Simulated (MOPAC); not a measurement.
# PM6-DH2X (COSMO ethanol) run of C3H8BFSi (SMILES B/C([SiH3])=C(/C)F)

What is the adiabatic singlet–triplet gap of C3H8BFSi at PM6-DH2X (COSMO ethanol)? 

Program for the calculation: MOPAC 23.2.5.

6 further runs of the same task are left out: 3 that didn't finish, 3 set aside as unsound or not needed.

**1. Starting point**

C3H8BFSi has 14 atoms, charge 0, and is taken as a singlet. As SMILES, `B/C([SiH3])=C(/C)F`. The shape comes from a force field and isn't a relaxed structure. The run starts from this shape.

Bond lengths: B1–C2 1.580 Å, C2–Si3 1.830 Å, C2–C4 1.343 Å, C4–C5 1.451 Å, C4–F6 1.428 Å, B1–H7 1.134 Å, B1–H8 1.198 Å, Si3–H9 1.463 Å, Si3–H10 1.494 Å, Si3–H11 1.494 Å, C5–H12 1.151 Å, C5–H13 1.157 Å, C5–H14 1.067 Å. Some angles: B1–C2–Si3 114.2°, B1–C2–C4 126.0°, Si3–C2–C4 119.7°, C2–C4–C5 127.9°, C2–C4–F6 116.5°, C5–C4–F6 115.5°, C2–B1–H7 122.6°, C2–B1–H8 115.7°, C2–Si3–H9 111.9°, C2–Si3–H10 112.0°.

**2. A geometry optimisation at PM6-DH2X (COSMO ethanol)**

run.mop

```
CYCLES=200 EPS=24.9 GNORM=1 GEO-OK PM6-DH2X AUX(PRECISION=9) THREADS=1
C3H8BFSi

B     -1.219800    -1.832100     0.238900
C     -0.352500    -0.522300     0.073500
Si     1.260300    -0.575700     0.936600
C     -0.678200     0.553000    -0.662800
C      0.090800     1.768900    -0.853100
F     -1.967200     0.537800    -1.277400
H     -0.884400    -2.710500     0.873200
H     -2.288700    -1.819600    -0.301700
H      2.381100    -0.422800     0.008900
H      1.451700    -1.853200     1.686600
H      1.359200     0.526500     1.940300
H      0.306000     2.256100     0.166700
H     -0.495100     2.536000    -1.490200
H      1.023800     1.528600    -1.310600
```

Command:

```
$ mopac run.mop
```

run.out:

```text
MOPAC v23.2.5
PM6-DH2X CALCULATION RESULTS
[...]
 *  GNORM      - EXIT WHEN GRADIENT NORM DROPS BELOW 1.000
[...]
           Empirical Formula: C3 H8 B Si F  =    14 atoms
      MOLECULAR POINT GROUP   :   Cs
[...]
          *                 WARNING                   *
          *                                           *
[...]
          *              END OF WARNING               *
          *                                           *
[...]
 CYCLE:     1 TIME:   0.023 TIME LEFT:  2.00D  GRAD.:   140.044 HEAT: -27.65976
[...]
 CYCLE:    27 TIME:   0.012 TIME LEFT:  2.00D  GRAD.:     0.960 HEAT: -36.60837
[...]
     SCF FIELD WAS ACHIEVED
[...]
          FINAL HEAT OF FORMATION =        -36.60837 KCAL/MOL =    -153.16943 KJ/MOL
          VAN DER WAALS AREA      =        151.37 SQUARE ANGSTROMS
          DIELECTRIC ENERGY       =         -0.13130 EV
          COSMO AREA              =        151.37 SQUARE ANGSTROMS
          COSMO VOLUME            =        149.52 CUBIC ANGSTROMS
          GRADIENT NORM           =          0.95995          =       0.25656 PER ATOM
          IONIZATION POTENTIAL    =         10.397670 EV
          HOMO LUMO ENERGIES (EV) =        -10.398 -0.559
          NO. OF FILLED LEVELS    =         17
          MOLECULAR WEIGHT        =        101.9901         POINT GROUP:  Cs
[...]
                             CARTESIAN COORDINATES
   1    B       -1.246218752    -1.761530279     0.196782500
   2    C       -0.318531988    -0.530529065     0.087132354
   3   Si        1.292775050    -0.627206964     0.992229157
   4    C       -0.699517592     0.534089911    -0.632189399
   5    C        0.005537764     1.804504758    -0.908187037
   6    F       -1.902012130     0.523755651    -1.236595583
   7    H       -0.903419034    -2.699691218     0.833224621
   8    H       -2.292784164    -1.769695676    -0.353716000
   9    H        2.425936997    -0.462142039     0.049032432
  10    H        1.451714408    -1.922265402     1.697472508
  11    H        1.383828944     0.459645157     1.998074190
  12    H        0.255556309     2.354077071     0.020530928
  13    H       -0.552876006     2.516796657    -1.538347547
[...]
              NET ATOMIC CHARGES AND DIPOLE CONTRIBUTIONS
  ATOM NO.   TYPE          CHARGE      No. of ELECS.   s-Pop       p-Pop       d-Pop
    1          B           0.058567        2.9414     1.11848     1.82295
    2          C          -0.659975        4.6600     1.14978     3.51020
    3         Si           0.198811        3.8012     1.20764     2.01119     0.58236
    4          C           0.521915        3.4781     1.12630     2.35178
    5          C          -0.613568        4.6136     1.09400     3.51957
    6          F          -0.228377        7.2284     1.96970     5.25868
    7          H           0.034654        0.9653     0.96535
    8          H           0.030401        0.9696     0.96960
    9          H           0.006694        0.9933     0.99331
   10          H          -0.000268        1.0003     1.00027
   11          H           0.006951        0.9930     0.99305
   12          H           0.219684        0.7803     0.78032
[...]
 DIPOLE           X         Y         Z       TOTAL
 POINT-CHG.     2.583     2.023     0.328     3.297
 HYBRID        -1.116     0.501    -0.847     1.488
 SUM            1.466     2.524    -0.519     2.965
[...]
 * JOB ENDED NORMALLY *
[...]
```

It took 0.38 s on 1 thread of Arm Neoverse N1, shared host.

The path in brief:

| step | energy from the first frame kept (eV) | largest force (eV/Å) |
| --- | --- | --- |
| 0 | 0.0000 | 3.1597 |
| 2 | -0.3155 | 1.3072 |
| 4 | -0.3472 | 0.6318 |
| 6 | -0.3681 | 0.2057 |
| 8 | -0.3736 | 0.1991 |
| 10 | -0.3782 | 0.1149 |
| 12 | -0.3821 | 0.1878 |
| 14 | -0.3843 | 0.0617 |
| 16 | -0.3852 | 0.0475 |
| 18 | -0.3861 | 0.0536 |
| 20 | -0.3868 | 0.0321 |
| 22 | -0.3875 | 0.0281 |
| 24 | -0.3878 | 0.0195 |
| 26 | -0.3880 | 0.0173 |

After the run. Bond lengths: B1–C2 1.545 Å, C2–Si3 1.851 Å, C2–C4 1.340 Å, C4–C5 1.479 Å, C4–F6 1.346 Å, B1–H7 1.184 Å, B1–H8 1.183 Å, Si3–H9 1.484 Å, Si3–H10 1.483 Å, Si3–H11 1.484 Å, C5–H12 1.108 Å, C5–H13 1.103 Å, C5–H14 1.107 Å. Some angles: B1–C2–Si3 116.5°, B1–C2–C4 120.0°, Si3–C2–C4 123.5°, C2–C4–C5 130.3°, C2–C4–F6 119.3°, C5–C4–F6 110.4°, C2–B1–H7 119.7°, C2–B1–H8 120.2°, C2–Si3–H9 110.4°, C2–Si3–H10 111.8°.

**3. The triplet at the same level**

job.mop

```
pm6-dh2x uhf gnorm=1 eps=24.9 geo-ok triplet cycles=200 aux(precision=6) t=10m threads=1
C3H8BFSi charge 0

B     -1.219800    -1.832100     0.238900
C     -0.352500    -0.522300     0.073500
Si     1.260300    -0.575700     0.936600
C     -0.678200     0.553000    -0.662800
C      0.090800     1.768900    -0.853100
F     -1.967200     0.537800    -1.277400
H     -0.884400    -2.710500     0.873200
H     -2.288700    -1.819600    -0.301700
H      2.381100    -0.422800     0.008900
H      1.451700    -1.853200     1.686600
H      1.359200     0.526500     1.940300
H      0.306000     2.256100     0.166700
H     -0.495100     2.536000    -1.490200
H      1.023800     1.528600    -1.310600
```

Command:

```
$ mopac job.mop
```

job.out:

```text
MOPAC v23.2.5
PM6-DH2X CALCULATION RESULTS
[...]
 *  GNORM      - EXIT WHEN GRADIENT NORM DROPS BELOW 1.000
[...]
           Empirical Formula: C3 H8 B Si F  =    14 atoms
      MOLECULAR POINT GROUP   :   Cs
[...]
          *                 WARNING                   *
          *                                           *
[...]
          *              END OF WARNING               *
          *                                           *
[...]
 CYCLE:     1 TIME:   0.043 TIME LEFT: 10.00M  GRAD.:   260.327 HEAT:  27.47700
[...]
 CYCLE:    64 TIME:   0.012 TIME LEFT:  9.98M  GRAD.:     0.810 HEAT: -8.285615
[...]
     SCF FIELD WAS ACHIEVED
[...]
          FINAL HEAT OF FORMATION =         -8.28567 KCAL/MOL =     -34.66723 KJ/MOL
          VAN DER WAALS AREA      =        155.14 SQUARE ANGSTROMS
          DIELECTRIC ENERGY       =         -0.11575 EV
          COSMO AREA              =        155.14 SQUARE ANGSTROMS
          COSMO VOLUME            =        152.71 CUBIC ANGSTROMS
          GRADIENT NORM           =          0.81049          =       0.21661 PER ATOM
          IONIZATION POTENTIAL    =          8.487946 EV
          ALPHA SOMO LUMO (EV)    =         -8.488 -0.133
          BETA  SOMO LUMO (EV)    =        -11.186 -0.689
          NO. OF ALPHA ELECTRONS  =         18
          NO. OF BETA  ELECTRONS  =         16
          MOLECULAR WEIGHT        =        101.9901         POINT GROUP:  C1
[...]
                             CARTESIAN COORDINATES
   1    B       -0.840143111    -1.812164657    -0.554350127
   2    C       -0.227565397    -0.570732966     0.094524732
   3   Si        1.029816961    -0.566865673     1.454813998
   4    C       -0.685657536     0.635875922    -0.513563357
   5    C       -0.089671096     1.355494623    -1.644635289
   6    F       -1.780631082     1.184002276     0.021806013
   7    H       -0.292856787    -2.282460036    -1.492285501
   8    H       -1.837330615    -2.256507978    -0.097464244
   9    H        2.375810880    -0.431063291     0.847372477
  10    H        0.964885127    -1.845077626     2.202658462
  11    H        0.777215687     0.570159005     2.372013574
  12    H        0.268227536     2.360584119    -1.359163013
  13    H       -0.802139797     1.497217726    -2.475428157
[...]
              NET ATOMIC CHARGES AND DIPOLE CONTRIBUTIONS
  ATOM NO.   TYPE          CHARGE      No. of ELECS.   s-Pop       p-Pop       d-Pop
    1          B           0.092428        2.9076     1.12871     1.77887
    2          C          -0.413236        4.4132     1.18988     3.22336
    3         Si           0.235066        3.7649     1.20853     1.99125     0.56515
    4          C           0.120861        3.8791     1.10471     2.77443
    5          C          -0.505241        4.5052     1.07980     3.42544
    6          F          -0.197152        7.1972     1.96783     5.22932
    7          H           0.050809        0.9492     0.94919
    8          H           0.049466        0.9505     0.95053
    9          H           0.006086        0.9939     0.99391
   10          H           0.001708        0.9983     0.99829
   11          H          -0.001500        1.0015     1.00150
   12          H           0.187739        0.8123     0.81226
[...]
 DIPOLE           X         Y         Z       TOTAL
 POINT-CHG.     2.543    -1.279    -0.764     2.948
 HYBRID        -0.878     0.700    -0.495     1.227
 SUM            1.666    -0.579    -1.259     2.167
[...]
                    (S**2)  =    2.004201
[...]
 * JOB ENDED NORMALLY *
[...]
```

It took 0.97 s on 1 thread of Arm Neoverse N1, shared host.

Steps, from the record of the run:

| step | energy from the first frame kept (eV) | largest force (eV/Å) |
| --- | --- | --- |
| 0 | 0.0000 | 7.5684 |
| 3 | -0.6509 | 2.6820 |
| 6 | -0.7530 | 0.3211 |
| 9 | -0.7644 | 0.2347 |
| 12 | -0.7701 | 0.1285 |
| 15 | -0.7923 | 0.2424 |
| 18 | -0.8462 | 0.6426 |
| 21 | -0.9829 | 0.7894 |
| 24 | -1.1158 | 0.8092 |
| 27 | -1.2340 | 1.3835 |
| 30 | -1.3537 | 0.4851 |
| 33 | -1.4019 | 0.4181 |
| 36 | -1.4512 | 0.3126 |
| 39 | -1.4901 | 0.2588 |
| 42 | -1.5141 | 0.1373 |
| 45 | -1.5254 | 0.1234 |
| 48 | -1.5339 | 0.1892 |
| 51 | -1.5408 | 0.1341 |
| 54 | -1.5462 | 0.1298 |
| 57 | -1.5487 | 0.0513 |
| 60 | -1.5497 | 0.0515 |
| 63 | -1.5508 | 0.0157 |

After the run. Bond lengths: B1–C2 1.529 Å, C2–Si3 1.852 Å, C2–C4 1.427 Å, C4–C5 1.467 Å, C4–F6 1.336 Å, B1–H7 1.183 Å, B1–H8 1.183 Å, Si3–H9 1.483 Å, Si3–H10 1.482 Å, Si3–H11 1.483 Å, C5–H12 1.104 Å, C5–H13 1.104 Å, C5–H14 1.103 Å. Some angles: B1–C2–Si3 125.8°, B1–C2–C4 112.2°, Si3–C2–C4 121.9°, C2–C4–C5 127.8°, C2–C4–F6 116.1°, C5–C4–F6 116.1°, C2–B1–H7 118.3°, C2–B1–H8 118.6°, C2–Si3–H9 108.4°, C2–Si3–H10 109.8°.

**4. Summary of results**

Level: PM6-DH2X (COSMO ethanol).

```
                                                              quantity           value
                                                singlet: dipole moment          2.96 D
                                                  singlet: HOMO energy       -10.40 eV
                                                  singlet: LUMO energy        -0.56 eV
                                                singlet: HOMO–LUMO gap         9.84 eV
                                            singlet: heat of formation  -36.6 kcal/mol
                                                triplet: dipole moment          2.17 D
                                   triplet: HOMO energy (over α and β)        -8.49 eV
                                   triplet: LUMO energy (over α and β)        -0.69 eV
                                            triplet: heat of formation   -8.3 kcal/mol
                                                         triplet: ⟨S²⟩           2.004
adiabatic energy of the triplet above the singlet (no zero-point term)        1.228 eV
```

In words: The adiabatic energy of the triplet above the singlet (no zero-point term) is 1.23 eV (28 kcal/mol). The optimisation (singlet) took 26 steps and changed the energy by -0.388 eV. The optimisation (triplet) took 63 steps and changed the energy by -1.551 eV.
